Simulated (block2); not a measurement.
# SnO (tin(ii) oxide) at DMRG/ANO-RCC-MB

Aim: the vertical electron affinity of SnO (tin(ii) oxide) at DMRG/ANO-RCC-MB, from 2 runs. 

The results are computed with block2 0.5.4.

3 further runs of the same task are left out: 3 set aside as unsound or not needed.

## 1. The molecule

The species is SnO (2 atoms), meant as a singlet with charge 0. As SMILES, `[O]=[Sn]`. Geometry: relaxed at PBE0-D4/def2-TZVP.

Bond lengths: O1–Sn2 1.818 Å.

## 2. The energy at DMRG/ANO-RCC-MB

File job.py:

```python
import numpy as np
from pyscf import cc, dft, gto, mp, scf
from pyblock2._pyscf.ao2mo import integrals as itg
from pyblock2.driver.core import DMRGDriver, SymmetryTypes
from scipy.stats import linregress

geom = """
O      0.000000     0.000000    -0.007080
Sn     0.000000     0.000000     1.810660
"""
mol = gto.M(
    atom=geom,
    basis="ano-rcc-mb",
    charge=0,
    verbose=4,
)
print("basis functions               : %d" % (mol.nao))
mf = scf.UHF(mol)
mf.conv_tol = 1e-10
mf.max_cycle = 200
mf.kernel()
if not mf.converged:
    mf = mf.newton().run(mf.mo_coeff, mf.mo_occ)
for _ in range(5):
    mo, _, ok, _ = mf.stability(return_status=True)
    if ok:
        break
    mf.kernel(mf.make_rdm1(mo, mf.mo_occ))
print(f"SCF energy                    : {mf.e_tot:.10f}")
print(f"<S^2> of the reference        : {mf.spin_square()[0]:.4f}")
ref = mf
pt = mp.MP2(ref, frozen=19).run()
mycc = cc.CCSD(ref, frozen=19)
mycc.max_cycle = 150
mycc.kernel()
print("MP2 total energy              : %.10f" % (pt.e_tot))
if mycc.converged:
    print(f"CCSD total energy             : {mycc.e_tot:.10f}")
    print(f"E(CCSD(T))                    : {mycc.e_tot + mycc.ccsd_t():.10f}")
ks = dft.UKS(mol, xc="b3lyp").set(conv_tol=1e-9, verbose=3).run(mf.make_rdm1())
if ks.converged:
    print(f"E(B3LYP)                      : {ks.e_tot:.8f}")
ks = dft.UKS(mol, xc="camb3lyp").set(conv_tol=1e-9, verbose=3).run(mf.make_rdm1())
if ks.converged:
    print("E(CAM-B3LYP)                  : %.8f" % (ks.e_tot))
ks = dft.UKS(mol, xc="blyp").set(conv_tol=1e-9, verbose=3).run(mf.make_rdm1())
if ks.converged:
    print("E(BLYP)                       : %.8f" % (ks.e_tot))
ks = dft.UKS(mol, xc="pbe0").set(conv_tol=1e-9, verbose=3).run(mf.make_rdm1())
if ks.converged:
    print("E(PBE0)                       : %.8f" % (ks.e_tot))
ks = dft.UKS(mol, xc="tpssh").set(conv_tol=1e-9, verbose=3).run(mf.make_rdm1())
if ks.converged:
    print(f"E(TPSSh)                      : {ks.e_tot:.8f}")
ncas, n_elec, spin, ecore, h1e, g2e, orb_sym = itg.get_uhf_integrals(mf, ncore=19, ncas=13, pg_symm=False, g2e_symm=8)
drv = DMRGDriver(scratch="./tmp", symm_type=SymmetryTypes.SZ, stack_mem=1500 << 20, n_threads=1)
drv.initialize_system(n_sites=ncas, n_elec=n_elec, spin=spin, orb_sym=orb_sym)
mpo = drv.get_qc_mpo(h1e=h1e, g2e=g2e, ecore=ecore, iprint=0)
mps = drv.get_random_mps(tag="GS", bond_dim=75, nroots=1)
bond_dims = [75] * 2 + [112] * 2 + [150] * 3
noises = [0.0001] * 2 + [0.0001] * 2 + [1e-05] * 3 + [0]
thrds = [1e-09] * 7
e = drv.dmrg(mpo, mps, n_sweeps=13, tol=1e-07, bond_dims=bond_dims, noises=noises, thrds=thrds, iprint=1)
ms, dws, es = drv.get_dmrg_results()
print("discarded weight              : %.3e" % (dws[-1]))
print(f"E(final)                      : {e:.10f}")
dm1 = drv.get_1pdm(mps)
print("natural occupations           :", np.round(np.concatenate([np.linalg.eigvalsh(x)[::-1] for x in dm1]), 5).tolist())
print("single-orbital entropies      :", np.round(drv.get_orbital_entropies(mps, orb_type=1), 4).tolist())
print("largest bipartite entropy     : %.4f" % (max(drv.get_bipartite_entanglement(mps))))
mps = drv.adjust_mps(mps, dot=2)[0]
back = [90, 75, 60, 45]
drv.dmrg(mpo, mps, n_sweeps=4 * len(back), tol=0, bond_dims=[m for m in back for _ in range(4)], noises=[0] * (4 * len(back)), thrds=[1e-9] * (4 * len(back)), iprint=1)
ms, dws, es = drv.get_dmrg_results()
ms, dws, es = ms[3::4], dws[3::4], np.array(es)[3::4, 0]
fit = linregress(dws, es)
print("M values                      :", np.round(ms, 1).tolist())
print("discarded weights             :", np.round(dws, 12).tolist())
print("energies at each M            :", np.round(es, 9).tolist())
print("E(DW -> 0)                    : %.8f" % (fit.intercept))
print("error estimate                : %.3e" % (abs(fit.intercept - es.min()) / 5))
```

Command:

```sh
python job.py
```

Log:

```text
[INPUT] verbose = 4
[INPUT] num. atoms = 2
[INPUT] num. electrons = 58
[INPUT] charge = 0
[INPUT] spin (= nelec alpha-beta = 2S) = 0
[INPUT] symmetry False subgroup None
[INPUT] Mole.unit = angstrom
[INPUT] Symbol           X                Y                Z      unit          X                Y                Z       unit  Magmom
[INPUT]  1 O      0.000000000000   0.000000000000  -0.007080000000 AA    0.000000000000   0.000000000000  -0.013379260962 Bohr   0.0
[INPUT]  2 Sn     0.000000000000   0.000000000000   1.810660000000 AA    0.000000000000   0.000000000000   3.421651504705 Bohr   0.0

nuclear repulsion = 116.447283092191
number of shells = 5
number of NR pGTOs = 185
number of NR cGTOs = 32
basis = ano-rcc-mb
ecp = {}
CPU time:         0.98
basis functions               : 32

[... 154 lines left out ...]
converged SCF energy = -5925.41597880926  <S^2> = 0.66474352  2S+1 = 1.9128445
[... 156 lines left out ...]
SCF energy                    : -5925.4284496274
[... 49 lines left out ...]
MP2 total energy              : -5925.4710135348
[... 23 lines left out ...]
converged SCF energy = -5928.89532027369  <S^2> = 1.4256329e-10  2S+1 = 1
[... 10 lines left out ...]
SCF not converged.
[... 10 lines left out ...]
converged SCF energy = -5928.16267725848  <S^2> = 7.9722895e-12  2S+1 = 1
[... 44 lines left out ...]
E(final)                      : -5925.5421998085
[... 37 lines left out ...]
Sweep =   11 | Direction = backward | Bond dimension =   60 | Noise =  0.00e+00 | Dav threshold =  1.00e-09
Time elapsed =     19.696 | E =   -5925.5417383495 | DE = -1.91e-08 | DW = 1.35701e-04

Sweep =   12 | Direction =  forward | Bond dimension =   45 | Noise =  0.00e+00 | Dav threshold =  1.00e-09
Time elapsed =     20.667 | E =   -5925.5415971476 | DE = 1.41e-04 | DW = 1.21370e-03

Sweep =   13 | Direction = backward | Bond dimension =   45 | Noise =  0.00e+00 | Dav threshold =  1.00e-09
Time elapsed =     21.474 | E =   -5925.5409878317 | DE = 6.09e-04 | DW = 1.21330e-03

Sweep =   14 | Direction =  forward | Bond dimension =   45 | Noise =  0.00e+00 | Dav threshold =  1.00e-09
Time elapsed =     22.260 | E =   -5925.5407571432 | DE = 2.31e-04 | DW = 9.32380e-04

Sweep =   15 | Direction = backward | Bond dimension =   45 | Noise =  0.00e+00 | Dav threshold =  1.00e-09
Time elapsed =     23.058 | E =   -5925.5407571426 | DE = 6.24e-10 | DW = 9.32254e-04

M values                      : [90, 75, 60, 45]
discarded weights             : [3.7860096e-05, 7.8134423e-05, 0.000135701128, 0.000932253515]
energies at each M            : [-5925.542127, -5925.542064829, -5925.541738349, -5925.540757143]
E(DW -> 0)                    : -5925.54210431
error estimate                : 4.539e-06
```

It took 1.9 min on 1 thread of Arm Neoverse V1, shared host; peak memory 0.41 GiB.

## 3. The doublet anion: the energy at DMRG/ANO-RCC-MB

File block2_dmrg.py:

```python
import numpy as np
from pyscf import cc, dft, gto, mcscf, mp, scf
from pyblock2._pyscf.ao2mo import integrals as itg
from pyblock2.driver.core import DMRGDriver, SymmetryTypes

mol = gto.M(atom=[
    ("O", (-0.000000, 0.000000, -0.007080)),
    ("Sn", (0.000000, -0.000000, 1.810660)),
], basis="ano-rcc-mb", charge=-1, spin=1, verbose=3)
print("nao                      = %d" % (mol.nao))
mf = scf.ROHF(mol)
mf.conv_tol = 1e-10
mf.max_cycle = 200
mf.kernel()
if not mf.converged:
    mf = mf.newton().run(mf.mo_coeff, mf.mo_occ)
print(f"E(SCF)                   = {mf.e_tot:.10f}")
# single-reference ladder for comparison
ref = scf.UHF(mol).run(mf.make_rdm1(), conv_tol=1e-10)
pt = mp.MP2(ref, frozen=19).run()
mycc = cc.CCSD(ref, frozen=19)
mycc.max_cycle = 150
mycc.kernel()
print(f"E(MP2)                   = {pt.e_tot:.10f}")
if mycc.converged:
    print(f"E(CCSD)                  = {mycc.e_tot:.10f}")
    print("E(CCSD(T))               = %.10f" % (mycc.e_tot + mycc.ccsd_t()))
# a few density functionals on the same geometry and basis
ks = dft.UKS(mol, xc="b3lyp").set(conv_tol=1e-9, verbose=3).run(mf.make_rdm1())
if ks.converged:
    print("E(B3LYP)                 = %.8f" % (ks.e_tot))
ks = dft.UKS(mol, xc="camb3lyp").set(conv_tol=1e-9, verbose=3).run(mf.make_rdm1())
if ks.converged:
    print("E(CAM-B3LYP)             = %.8f" % (ks.e_tot))
ks = dft.UKS(mol, xc="blyp").set(conv_tol=1e-9, verbose=3).run(mf.make_rdm1())
if ks.converged:
    print(f"E(BLYP)                  = {ks.e_tot:.8f}")
ks = dft.UKS(mol, xc="pbe0").set(conv_tol=1e-9, verbose=3).run(mf.make_rdm1())
if ks.converged:
    print(f"E(PBE0)                  = {ks.e_tot:.8f}")
ks = dft.UKS(mol, xc="tpssh").set(conv_tol=1e-9, verbose=3).run(mf.make_rdm1())
if ks.converged:
    print("E(TPSSh)                 = %.8f" % (ks.e_tot))
# CCSD natural orbitals
occ_no, mo = mcscf.addons.make_natural_orbitals(cc.CCSD(mf.to_uhf(), frozen=19).run())
mf.mo_coeff = mo
ncas, n_elec, spin, ecore, h1e, g2e, orb_sym = itg.get_rhf_integrals(mf, ncore=19, ncas=13, pg_symm=False, g2e_symm=1)
driver = DMRGDriver(scratch="./tmp", symm_type=SymmetryTypes.SU2, stack_mem=1500 << 20, n_threads=1)
# order the orbitals along the chain
idx = driver.orbital_reordering(h1e, g2e, method="fiedler")
print("orbital order:", idx.tolist())
h1e = h1e[np.ix_(idx, idx)]
g2e = g2e[np.ix_(idx, idx, idx, idx)]
orb_sym = np.array(orb_sym)[idx]
driver.initialize_system(n_sites=ncas, n_elec=n_elec, spin=spin, orb_sym=orb_sym)
mpo = driver.get_qc_mpo(h1e=h1e, g2e=g2e, ecore=ecore, iprint=0)
occs = np.array([1.8] * 10 + [1.0] * 1 + [0.2] * 2)[idx]
ket = driver.get_random_mps(tag="GS", bond_dim=37, nroots=1, occs=occs)
bond_dims = [37] * 2 + [75] * 2 + [112] * 4 + [150] * 4
noises = [0.001] * 2 + [0.0001] * 2 + [0.0001] * 4 + [1e-05] * 4 + [0]
thrds = [1e-08] * 12
e = driver.dmrg(mpo, ket, n_sweeps=18, tol=1e-07, bond_dims=bond_dims, noises=noises, thrds=thrds, iprint=1)
ms, dws, es = driver.get_dmrg_results()
print("discarded weight         = %.3e" % (dws[-1]))
print("final energy             = %.10f" % (e))
# FCI check
ci = mcscf.CASCI(mf, 13, (11, 10))
ci.fix_spin_(ss=0.75)
ci.fcisolver.conv_tol = 1e-10
ci.fcisolver.max_cycle = 200
ci.kernel()
print("exact diagonalisation    = %.10f" % (ci.e_tot))
```

Command:

```sh
python block2_dmrg.py
```

Log:

```text
nao                      = 32
SCF not converged.
SCF energy = -5925.3769943881
converged SCF energy = -5925.38245122928
E(SCF)                   = -5925.3824512293
converged SCF energy = -5925.3837215636  <S^2> = 0.76292396  2S+1 = 2.0128825
E(UMP2) = -5925.43277915169  E_corr = -0.0490575880902491
E(SCS-UMP2) = -5925.42894746846  E_corr = -0.0452259048559917
E(UCCSD) = -5925.475338825498  E_corr = -0.0916172618962971
E(MP2)                   = -5925.4327791517
E(CCSD)                  = -5925.4753388255
UCCSD(T) correction = -0.00713078596366512
E(CCSD(T))               = -5925.4824696115
converged SCF energy = -5928.65733177286  <S^2> = 0.75168086  2S+1 = 2.0016802
E(B3LYP)                 = -5928.65733177
converged SCF energy = -5928.89091749897  <S^2> = 0.75288327  2S+1 = 2.0028812
E(CAM-B3LYP)             = -5928.89091750

WARN: HOMO 0.142933089778304 >= LUMO 0.139440961943815

WARN: HOMO 0.143136670044463 >= LUMO 0.142768526448549
[... 1 line left out ...]
WARN: HOMO 0.142757602869927 >= LUMO 0.135684128011433
[... 1 line left out ...]
SCF not converged.
SCF energy = -5928.79531640634 after 50 cycles  <S^2> = 0.75773597  2S+1 = 2.0077211
converged SCF energy = -5928.15802887276  <S^2> = 0.75093514  2S+1 = 2.0009349
[... 1 line left out ...]
converged SCF energy = -5928.32869562034  <S^2> = 0.7505568  2S+1 = 2.0005567
[... 28 lines left out ...]
Sweep =    8 | Direction =  forward | Bond dimension =  150 | Noise =  1.00e-05 | Dav threshold =  1.00e-08
Time elapsed =     11.736 | E =   -5925.4872886143 | DE = -8.33e-09 | DW = 2.81740e-10

Sweep =    9 | Direction = backward | Bond dimension =  150 | Noise =  1.00e-05 | Dav threshold =  1.00e-08
Time elapsed =     14.252 | E =   -5925.4872886162 | DE = -1.94e-09 | DW = 2.34969e-10

Sweep =   10 | Direction =  forward | Bond dimension =  150 | Noise =  1.00e-05 | Dav threshold =  1.00e-08
Time elapsed =     16.722 | E =   -5925.4872886160 | DE = 2.29e-10 | DW = 2.34245e-10

Sweep =   11 | Direction = backward | Bond dimension =  150 | Noise =  1.00e-05 | Dav threshold =  1.00e-08
Time elapsed =     19.200 | E =   -5925.4872886157 | DE = 2.57e-10 | DW = 2.27886e-10

Sweep =   12 | Direction =  forward | Bond dimension =  150 | Noise =  0.00e+00 | Dav threshold =  1.00e-08
Time elapsed =     21.380 | E =   -5925.4872886156 | DE = 9.62e-11 | DW = 3.47678e-18

discarded weight         = 3.477e-18
final energy             = -5925.4872886156
CASCI E = -5925.48728861798  E(CI) = -108.877951091286  S^2 = 0.7500000
exact diagonalisation    = -5925.4872886180
```

Run time: 79 s. Hardware: 1 thread of Arm Neoverse V1, shared host; peak memory 0.37 GiB.

## 4. Results

Level: DMRG/ANO-RCC-MB, 19 core orbitals frozen.

| quantity | value |
| --- | --- |
| run 1, DMRG/ANO-RCC-MB: total energy | -5925.54220 Eh |
| doublet anion: total energy | -5925.48729 Eh |
| vertical electron affinity (to the doublet anion) | -1.494 eV |

In words: The anion lies 1.49 eV (34 kcal/mol) above the neutral: the electron isn't bound at this level, and such a value depends on the basis. Without diffuse functions anions come out too high. In a minimal basis such a difference can be off by several eV, whatever the method. The basis (run 1, DMRG/ANO-RCC-MB) was made for a relativistic Hamiltonian, but the run is non-relativistic. The basis (doublet anion) was made for a relativistic Hamiltonian, but the run is non-relativistic.
